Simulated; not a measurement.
# Cr3Ir: one candidate structure

Where does Cr3Ir go from the start given, Cu3Pd type (P4/mmm, No. 123)?

Program: an electronic-structure code. Level of theory: DFT PBE, scalar-relativistic, plane waves, PAW. These are calculated values, not measurements.

1 further run of the same task is left out (it didn't finish).

### Step 1. Starting point

Symmetry: P4/mmm, No. 123, tetragonal system. The conventional cell has a = 3.691 Å, b = 3.691 Å, c = 3.653 Å, α = 90.00°, β = 90.00°, γ = 90.00°. Cr (site symmetry mmm) has 8 Cr at 2.60 to 2.61 Å and 4 Ir at 2.60 Å as nearest neighbours. Cr (site symmetry 4/mmm) has 8 Cr at 2.60 Å and 4 Ir at 2.61 Å as nearest neighbours. Ir (site symmetry 4/mmm) is surrounded by 12 Cr at 2.60 to 2.61 Å.

Coordinates:

```
CELL_PARAMETERS angstrom
3.69124 0.00000 0.00000
0.00000 3.69124 0.00000
0.00000 0.00000 3.65330
ATOMIC_POSITIONS crystal
Cr 0.00000 0.50000 0.50000
Cr 0.50000 0.00000 0.50000
Cr 0.50000 0.50000 0.00000
Ir 0.00000 0.00000 0.00000
```

### Step 2. Probe: one point at the start

Input file input.yaml:

```yaml
crystal:
  lattice:
    - [3.6912404504, 0.0, 0.0]
    - [0.0, 3.6912404504, 0.0]
    - [0.0, 0.0, 3.6532996505]
  atoms:
    - { symbol: Cr, position: [0.0, 0.5, 0.5], spin: 3.0 }
    - { symbol: Cr, position: [0.5, 0.0, 0.5], spin: 3.0 }
    - { symbol: Cr, position: [0.5, 0.5, 0.0], spin: 3.0 }
    - { symbol: Ir, position: [0.0, 0.0, 0.0] }
basis:
  ecutwfc: 420
kpoints:
  mp_grid: { grid: [6, 6, 6] }
hamiltonian:
  xc: pbe
scf:
  occupations: { method: gaussian, width: 0.1 }
  lower_state_search: "off"
output:
  forces: true
  stress: true
  eigenvalues: true
  populations: true
magnetization:
  spin_polarized: true
```

Launch:

```console
$ dft run input.yaml --threads 1 --pin off --max-ram 2560MiB --backend cpu --events-out ev --progress --plain --runs-dir out
```

Standard output:

```text
Warning: RAYON_NUM_THREADS=1 ignored (pool sized by the plan → 1); use --threads N
Engine: dft, aarch64-unknown-linux-gnu
Pseudopotentials: kind: paw
Pseudopotential: Cr, paw, valence charge 14, recommended cutoff 420 eV (normal), Cr.paw
Pseudopotential: Ir, paw, valence charge 17, recommended cutoff 420 eV (normal), Ir.paw
Functional definition: PBE
  parameter kappa = 0.804
  parameter beta = 0.06672455060314922
  exchange = pbe_x(kappa = kappa, mu = beta*pi^2/3)
  correlation = pbe_c(beta = beta)
Crystal: 4 atoms, lattice volume = 49.777 Å³
Basis set: ecut = 420 eV, 965 PW (Γ), exchange–correlation on 50×50×50 points (8 copies of the dense FFT grid, shifted against one another)
Bands: 41, of which v1, the nominal top of the filled ones, is band 30 counted from 1 (29 counted from 0)
Symmetry: 16 space group operations
Space group: P4/mmm (ITA 123), of the structure as read, at distance tolerance 3.7e-5 Å
Magnetic group: BNS 123.339 (UNI 999), of the structure as read, at distance tolerance 3.7e-5 Å
k-points: 40 of 216
Non-local potential: Cr, projectors of the file, l = 0: 3, l = 1: 2, l = 2: 3, l = 3: 1
Non-local potential: Ir, projectors of the file, l = 0: 3, l = 1: 2, l = 2: 2, l = 3: 1
PAW form: soft (Blöchl's): semilocal exchange-correlation on the pseudo side does not see the compensation charge
PAW one-centre angular grid: Cr, 590 points (default); XC on 64 Gauss nodes
PAW one-centre angular grid: Ir, 590 points (default); XC on 64 Gauss nodes
Initial density: superposition of atomic densities (chi_scale 0.1, normalization cell, long waves kept (reshape's long-wave potential 0.00 eV rms))
Starting moments: Σ|m| = 9 μB on 3 of 4 sites
Initial wavefunctions: pseudopotential atomic-orbital guess
Functional: x = pbe(κ = 0.804, μ = 0.2195149727645171), c = pbe(β = 0.06672455060314922)
SCF iter   1: F=—  HF=-22069.671118 eV  |F-HF|=—  |Δ(HF+E_count)|=         —  Δρ=1.65e-1 (↑1.65e-1 ↓5.26e-2)  dr2=1.22e1  dr2_m=3.77e0  M=4.662 μB ∫|m|=4.839 μB  β_m=0.30  ethr=3.10e-3  ⟨swp⟩=4.4  Hψ=9842  notcnv=0
preconditioner: auto → Kerker (q_TF=auto, 2.807 Å⁻¹)  [metal: Δε(μ)=0.016 eV  Ē_g=6.629 eV  σ=0.100 eV  W_gap=0.09  n_scr=18 (ndim 8)  ℏωp=27.3 eV  f_vac=0.000  D(μ)=4.61/eV (n_scr^D=56)]
spin=Collinear: Kerker preconditioning applied to the charge; magnetization (m = ρ↑ − ρ↓) channel mixes plain (no charge-response kernel on spin).
SCF iter   2: F=—  HF=-22067.640939 eV  |F-HF|=—  |Δ(HF+E_count)|=    2.03e0  Δρ=9.86e-2 (↑9.86e-2 ↓6.01e-2)  dr2=2.96e0  dr2_m=2.34e0  M=5.137 μB ∫|m|=5.443 μB  β_m=0.30  ethr=3.10e-3  ⟨swp⟩=2.0  Hψ=6111  notcnv=0  defer=197
SCF iter   3: F=—  HF=-22067.365684 eV  |F-HF|=—  |Δ(HF+E_count)|=   2.75e-1  Δρ=6.34e-2 (↑6.34e-2 ↓4.99e-2)  dr2=7.24e-1  dr2_m=1.31e0  M=4.940 μB ∫|m|=5.211 μB  β_m=0.30  ethr=3.10e-3  ⟨swp⟩=2.0  Hψ=4766  notcnv=0  defer=197
Mixer restart at iter 3: flushing history
spin-set hold released at iteration 3 (the charge has settled, or the pull on large starting moments outlasts its swing): the magnetisation degrees of freedom join the quasi-Newton model from the next iteration; the mixer history was flushed
SCF iter   4: F=—  HF=-22067.488789 eV  |F-HF|=—  |Δ(HF+E_count)|=   1.23e-1  Δρ=5.46e-2 (↑5.46e-2 ↓4.24e-2)  dr2=4.62e-1  dr2_m=9.76e-1  M=4.588 μB ∫|m|=4.828 μB  β_m=0.65  ethr=1.23e-3  ⟨swp⟩=2.0  Hψ=4423  notcnv=0  defer=200
SCF iter   5: F=—  HF=-22068.458246 eV  |F-HF|=—  |Δ(HF+E_count)|=   9.69e-1  Δρ=9.88e-2 (↑9.88e-2 ↓7.60e-2)  dr2=1.60e1  dr2_m=7.77e-1  M=3.196 μB ∫|m|=3.422 μB  β_m=0.14  ethr=7.83e-4  ⟨swp⟩=2.7  Hψ=6368  notcnv=0  defer=199  recentre
SCF iter   6: F=—  HF=-22067.698592 eV  |F-HF|=—  |Δ(HF+E_count)|=   7.60e-1  Δρ=4.23e-2 (↑4.23e-2 ↓3.65e-2)  dr2=2.71e-1  dr2_m=6.49e-1  M=3.894 μB ∫|m|=4.103 μB  β_m=0.17  ethr=7.83e-4  ⟨swp⟩=2.5  Hψ=6128  notcnv=0  defer=182
SCF iter   7: F=—  HF=-22068.023574 eV  |F-HF|=—  |Δ(HF+E_count)|=   3.25e-1  Δρ=3.48e-2 (↑3.48e-2 ↓3.32e-2)  dr2=6.74e-2  dr2_m=5.15e-1  M=2.317 μB ∫|m|=2.521 μB  β_m=0.49  ethr=4.59e-4  ⟨swp⟩=2.1  Hψ=4813  notcnv=0  defer=179
SCF iter   8: F=—  HF=-22068.419004 eV  |F-HF|=—  |Δ(HF+E_count)|=   3.95e-1  Δρ=1.49e-2 (↑1.07e-2 ↓1.49e-2)  dr2=1.95e-1  dr2_m=2.94e-2  M=0.157 μB ∫|m|=0.421 μB  β_m=0.71  ethr=1.14e-4  ⟨swp⟩=2.3  Hψ=6684  notcnv=0  defer=178
SCF iter   9: F=—  HF=-22068.422342 eV  |F-HF|=—  |Δ(HF+E_count)|=   3.34e-3  Δρ=1.46e-2 (↑1.46e-2 ↓4.74e-3)  dr2=1.16e-1  dr2_m=2.51e-2  M=0.253 μB ∫|m|=0.387 μB  β_m=0.63  ethr=1.14e-4  ⟨swp⟩=2.1  Hψ=6647  notcnv=0  defer=179
SCF iter  10: F=—  HF=-22068.396141 eV  |F-HF|=—  |Δ(HF+E_count)|=   2.62e-2  Δρ=1.18e-2 (↑1.18e-2 ↓8.23e-3)  dr2=8.97e-3  dr2_m=4.38e-2  M=0.384 μB ∫|m|=0.476 μB  β_m=0.81  ethr=1.14e-4  ⟨swp⟩=2.0  Hψ=4466  notcnv=0  defer=179
SCF iter  11: F=—  HF=-22068.421732 eV  |F-HF|=—  |Δ(HF+E_count)|=   2.56e-2  Δρ=5.09e-3 (↑5.09e-3 ↓2.94e-3)  dr2=7.76e-3  dr2_m=5.69e-3  M=0.090 μB ∫|m|=0.304 μB  β_m=0.91  ethr=1.52e-5  ⟨swp⟩=2.0  Hψ=4207  notcnv=0  defer=179
SCF iter  12: F=—  HF=-22068.423489 eV  |F-HF|=—  |Δ(HF+E_count)|=   1.76e-3  Δρ=2.74e-3 (↑2.74e-3 ↓1.67e-3)  dr2=1.65e-3  dr2_m=1.86e-3  M=0.046 μB ∫|m|=0.256 μB  β_m=0.95  ethr=1.32e-5  ⟨swp⟩=1.4  Hψ=3430  notcnv=0  defer=171
SCF iter  13: F=—  HF=-22068.423824 eV  |F-HF|=—  |Δ(HF+E_count)|=   3.35e-4  Δρ=2.13e-3 (↑2.13e-3 ↓1.46e-3)  dr2=4.02e-4  dr2_m=1.42e-3  M=0.037 μB ∫|m|=0.210 μB  β_m=0.98  ethr=2.79e-6  ⟨swp⟩=2.2  Hψ=3907  notcnv=0  defer=171
SCF iter  14: F=—  HF=-22068.424475 eV  |F-HF|=—  |Δ(HF+E_count)|=   6.51e-4  Δρ=1.15e-3 (↑9.35e-4 ↓1.15e-3)  dr2=1.85e-4  dr2_m=4.55e-4  M=-0.016 μB ∫|m|=0.128 μB  β_m=0.99  ethr=6.81e-7  ⟨swp⟩=2.0  Hψ=4586  notcnv=0  defer=171
SCF iter  15: F=—  HF=-22068.424306 eV  |F-HF|=—  |Δ(HF+E_count)|=   1.69e-4  Δρ=2.08e-3 (↑2.08e-3 ↓1.51e-3)  dr2=3.80e-4  dr2_m=1.39e-3  M=0.036 μB ∫|m|=0.065 μB  β_m=0.93  ethr=3.14e-7  ⟨swp⟩=2.2  Hψ=5452  notcnv=0  defer=168  recentre
SCF iter  16: F=—  HF=-22068.424786 eV  |F-HF|=—  |Δ(HF+E_count)|=   4.80e-4  Δρ=4.91e-4 (↑4.87e-4 ↓4.91e-4)  dr2=1.77e-5  dr2_m=9.92e-5  M=-0.007 μB ∫|m|=0.067 μB  β_m=0.75  ethr=3.14e-7  ⟨swp⟩=2.1  Hψ=5434  notcnv=0  defer=168
SCF iter  17: F=—  HF=-22068.424889 eV  |F-HF|=—  |Δ(HF+E_count)|=   1.03e-4  Δρ=1.63e-4 (↑1.63e-4 ↓7.87e-5)  dr2=5.43e-6  dr2_m=6.20e-6  M=-0.001 μB ∫|m|=0.020 μB  β_m=0.88  ethr=3.00e-8  ⟨swp⟩=2.3  Hψ=5470  notcnv=0  defer=170
SCF iter  18: F=—  HF=-22068.424896 eV  |F-HF|=—  |Δ(HF+E_count)|=   6.88e-6  Δρ=3.38e-5 (↑1.09e-5 ↓3.38e-5)  dr2=6.96e-7  dr2_m=1.60e-7  M=0.000 μB ∫|m|=0.004 μB  β_m=0.94  ethr=9.21e-9  ⟨swp⟩=2.0  Hψ=4540  notcnv=0  defer=170
SCF iter  19: F=—  HF=-22068.424896 eV  |F-HF|=—  |Δ(HF+E_count)|=   3.50e-7  Δρ=4.04e-5 (↑4.04e-5 ↓3.18e-5)  dr2=3.33e-6  dr2_m=1.62e-8  M=-0.000 μB ∫|m|=0.001 μB  β_m=0.72  ethr=1.18e-9  ⟨swp⟩=2.0  Hψ=4130  notcnv=0  defer=170  recentre
SCF iter  20: F=—  HF=-22068.424896 eV  |F-HF|=—  |Δ(HF+E_count)|=   1.53e-7  Δρ=1.70e-5 (↑5.99e-6 ↓1.70e-5)  dr2=2.94e-7  dr2_m=2.16e-8  M=0.000 μB ∫|m|=0.001 μB  β_m=0.84  ethr=1.18e-9  ⟨swp⟩=2.0  Hψ=3557  notcnv=0  defer=170
iter 21 did not close the SCF: its close was put off for a magnetic moment that had not settled (scf_convergence_deferred on its scf_iter line)
SCF iter  21: F=-22068.424896 eV  HF=-22068.424896 eV  |F-HF|=5.64e-9  |Δ(HF+E_count)|=   1.58e-8  Δρ=2.68e-6 (↑1.13e-6 ↓2.68e-6)  dr2=6.81e-9  dr2_m=7.93e-10  M=0.000 μB ∫|m|=0.000 μB  β_m=0.81  ethr=1.69e-10  ⟨swp⟩=7.2  Hψ=11724  notcnv=0
SCF iter  22: F=-22068.424896 eV  HF=-22068.424896 eV  |F-HF|=9.09e-11  |Δ(HF+E_count)|=  8.88e-10  Δρ=2.77e-7 (↑2.47e-7 ↓2.77e-7)  dr2=1.25e-10  dr2_m=1.09e-11  M=-0.000 μB ∫|m|=0.000 μB  ethr=1.15e-11  ⟨swp⟩=1.0  Hψ=7705  notcnv=0
WARN: the starting moments were not kept: the SCF closed with an absolute magnetisation of 2.7e-5 μB, where they sum to 9 μB in size (3 sites). That is at most 0.1 of that sum. Measured as dr2_m measures the in/out step, that magnetisation stands 2.7e-10 eV from none, at or under the dr2_threshold of 1.0e-7 eV: it is no larger than a step whose dr2_m would equal this threshold. The system may hold no moment; this SCF shows only that its start led to no more than that. To try another start: raise the starting moments (crystal.atoms[].spin, magnetization.per_species, magnetization.initial_magnetization, or on a non-collinear deck that types none of these the spinor_matrix: blocks that start its atoms; where the total moment is fixed, keep their sum and leave initial_magnetization as it is; typed ones take the place of any that the run laid by itself, positive ones on a crystal's lanthanoids without a Hubbard term where scf.initial_density.shell_occupations: [] is typed) or, if the notice of its spin-set hold's release reads "site moments contracting" or "site moments show no strong build", lengthen the hold (scf.mixing.spin_hold: { on: { confirm: 4 } }). Each may lead to a state that holds a moment. A second SCF, from the converged charge density, with the starting moments and any scf.initial_density.shell_occupations laid on it anew, would have followed, and was not run: the deck does not ask for one (magnetization.retry_lost_moments is false, the default). To let it run, set magnetization.retry_lost_moments: true and run the deck again, where that key's refused combinations let it; where memory then withholds it, that run's warning says so.
SCF 1 converged in 22 iterations: F = -22068.424896 eV  dr2 = 1.25e-10
SCF converged after 22 iterations
Magnetization: -0.0000 μB (29.5000 up, 29.5000 down)
Absolute magnetization: 0.0000 μB (∫|ρ↑−ρ↓|, with the PAW one-centre terms)
Spin contamination: 0.0000 ħ² per cell (⟨S²⟩ above its minimum at these occupations)
Per-site moments (μB) at R_I (Å): [(6.279553076770019e-6, 1.0711477022430183), (6.2795530764349315e-6, 1.0711477022430183), (-1.2841842734365225e-5, 1.0711477022430183), (1.0507212920446135e-7, 1.0711477022430183)]
Free energy (F): -22068.424896 eV
Harris-Foulkes:  -22068.424896 eV  (|F-HF|=9.09e-11)
Internal energy: -22068.411249 eV  (E = F + TS)
E sigma→0 (E₀):  -22068.418073 eV
Entropy (-TS):   -0.013647 eV (-3.412 meV/atom)
Fermi energy:    20.587064 eV
--- Per-component energies (eV) ---
  E_band       = -539.602600
  E_kinetic    = 1651.584895
  E_local      = -4672.575571  (includes V_loc(G=0)·N_el)
  E_nonlocal   = 308.357453
  E_hartree    = 1979.095348
  E_xc         = -688.321408
  E_vxc        = -836.439661  (∫ρ·V_xc dr)
  E_paw        = -12807.417940  (= ΣΔE_a)
  E_vpaw       = -948.721229  (= ΣTr[D̂ρ^β])
  E_aug_tail   = 0.001134  (compensation charges beyond the density's cutoff)
  E_ewald      = -7839.135160
  E_smearing   = -0.013647  (= −TS)
  E_closure    = -0.000000  (closes the sum)
  Σ components = -22068.424896   (vs F -22068.424896, Δ=0.00e0)
--- Forces (eV/Å), atoms counted from 1 ---
  atom   1  Cr     0.00000000     0.00000000     0.00000000
  atom   2  Cr     0.00000000     0.00000000     0.00000000
  atom   3  Cr     0.00000000     0.00000000     0.00000000
  atom   4  Ir    -0.00000000     0.00000000     0.00000000
  max |Σ_I F_I| component: 3.55e-29 eV/Å
--- Stress (GPa, compression-positive) ---
        0.728289       0.000000       0.000000
        0.000000       0.728289       0.000000
        0.000000       0.000000       2.505691
  P = ⅓ Tr σ = 1.3208 GPa (13.208 kbar)
--- Band table (eV; the first three rows and the last of 80) ---
  k-point 0 ↑: bands = ["-71.7336", "-51.0052", "-50.8640", "-50.8576", "-28.6301", "-28.6301", "-28.6288", "-22.5081", "-22.5081", "-22.5068", "-22.2687", "-22.2652", "-22.2652", "-22.0067", "-22.0067", "-22.0028", "11.9217", "14.7343", "14.7519", "15.8570", "15.8677", "15.8677", "16.3973", "19.5242", "19.5242", "19.6125", "21.3592", "21.4767", "22.7226", "22.8140", "22.8188", "23.0982", "23.1488", "23.1488", "23.1579", "23.2332", "23.2332", "23.6788", "23.6788", "23.9182", "31.3098"]
  k-point 1 ↑: bands = ["-71.7335", "-50.9966", "-50.8663", "-50.8638", "-28.6287", "-28.6284", "-28.6284", "-22.4916", "-22.4916", "-22.4832", "-22.2718", "-22.2711", "-22.2711", "-22.0382", "-22.0212", "-22.0212", "12.3073", "14.9630", "14.9987", "15.9955", "16.0675", "16.0675", "16.5890", "19.3786", "19.6595", "19.6595", "21.1966", "21.4410", "21.4631", "21.4631", "22.4476", "22.4741", "22.6821", "22.7038", "22.7887", "22.7887", "23.0989", "23.1583", "25.6672", "25.6672", "31.7060"]
  k-point 2 ↑: bands = ["-71.7333", "-50.9746", "-50.8886", "-50.8636", "-28.6287", "-28.6250", "-28.6250", "-22.4526", "-22.4526", "-22.4195", "-22.2868", "-22.2868", "-22.2779", "-22.1255", "-22.0524", "-22.0524", "13.3147", "15.4457", "15.5404", "16.3393", "16.6140", "16.6140", "17.0987", "18.8505", "19.5814", "19.5814", "20.1272", "20.3576", "20.3576", "20.9401", "21.6174", "21.7254", "21.8081", "21.9331", "21.9331", "22.4254", "23.1004", "23.1595", "27.9718", "27.9718", "31.9205"]
  k-point 39 ↓: bands = ["-71.7329", "-50.9092", "-50.9092", "-50.9054", "-28.6477", "-28.6462", "-28.6462", "-22.6132", "-22.5053", "-22.5053", "-22.4959", "-22.1095", "-22.0976", "-22.0976", "-21.9836", "-21.9682", "15.1538", "15.1539", "15.1539", "15.4759", "17.9681", "18.0816", "19.3868", "19.3868", "19.4906", "19.7978", "19.8709", "19.8709", "20.9585", "20.9585", "20.9588", "21.0951", "22.7187", "22.7690", "22.7892", "22.7892", "22.8237", "22.8399", "22.8827", "22.8827", "27.6465"]
--- Löwdin populations: 4 sites ---
  site symbol       q [e]    m [muB]
     0     Cr     13.9453     0.0000
     1     Cr     13.9453     0.0000
     2     Cr     13.9444    -0.0000
     3     Ir     16.6847     0.0000
  spilling = 0.008140 (of n_electrons = 59.000000)
```

Wall time 23 s (1 thread of Arm Neoverse V1, shared host); peak memory 0.4 GiB.

By site:

| atom | Löwdin electrons |
| --- | --- |
| Cr1 | 13.95 |
| Cr2 | 13.95 |
| Cr3 | 13.94 |
| Ir4 | 16.68 |

The Löwdin counts miss 0.48 of the 59 electrons, which the atomic orbitals do not span, so they are no charges.

The probe gives pressure 1.3 GPa, largest force 0.00 eV/Å, gap on this mesh none (metal). By this gap the next run takes a mesh of 12×12×12.

(Part 1 of 2 ends here.)
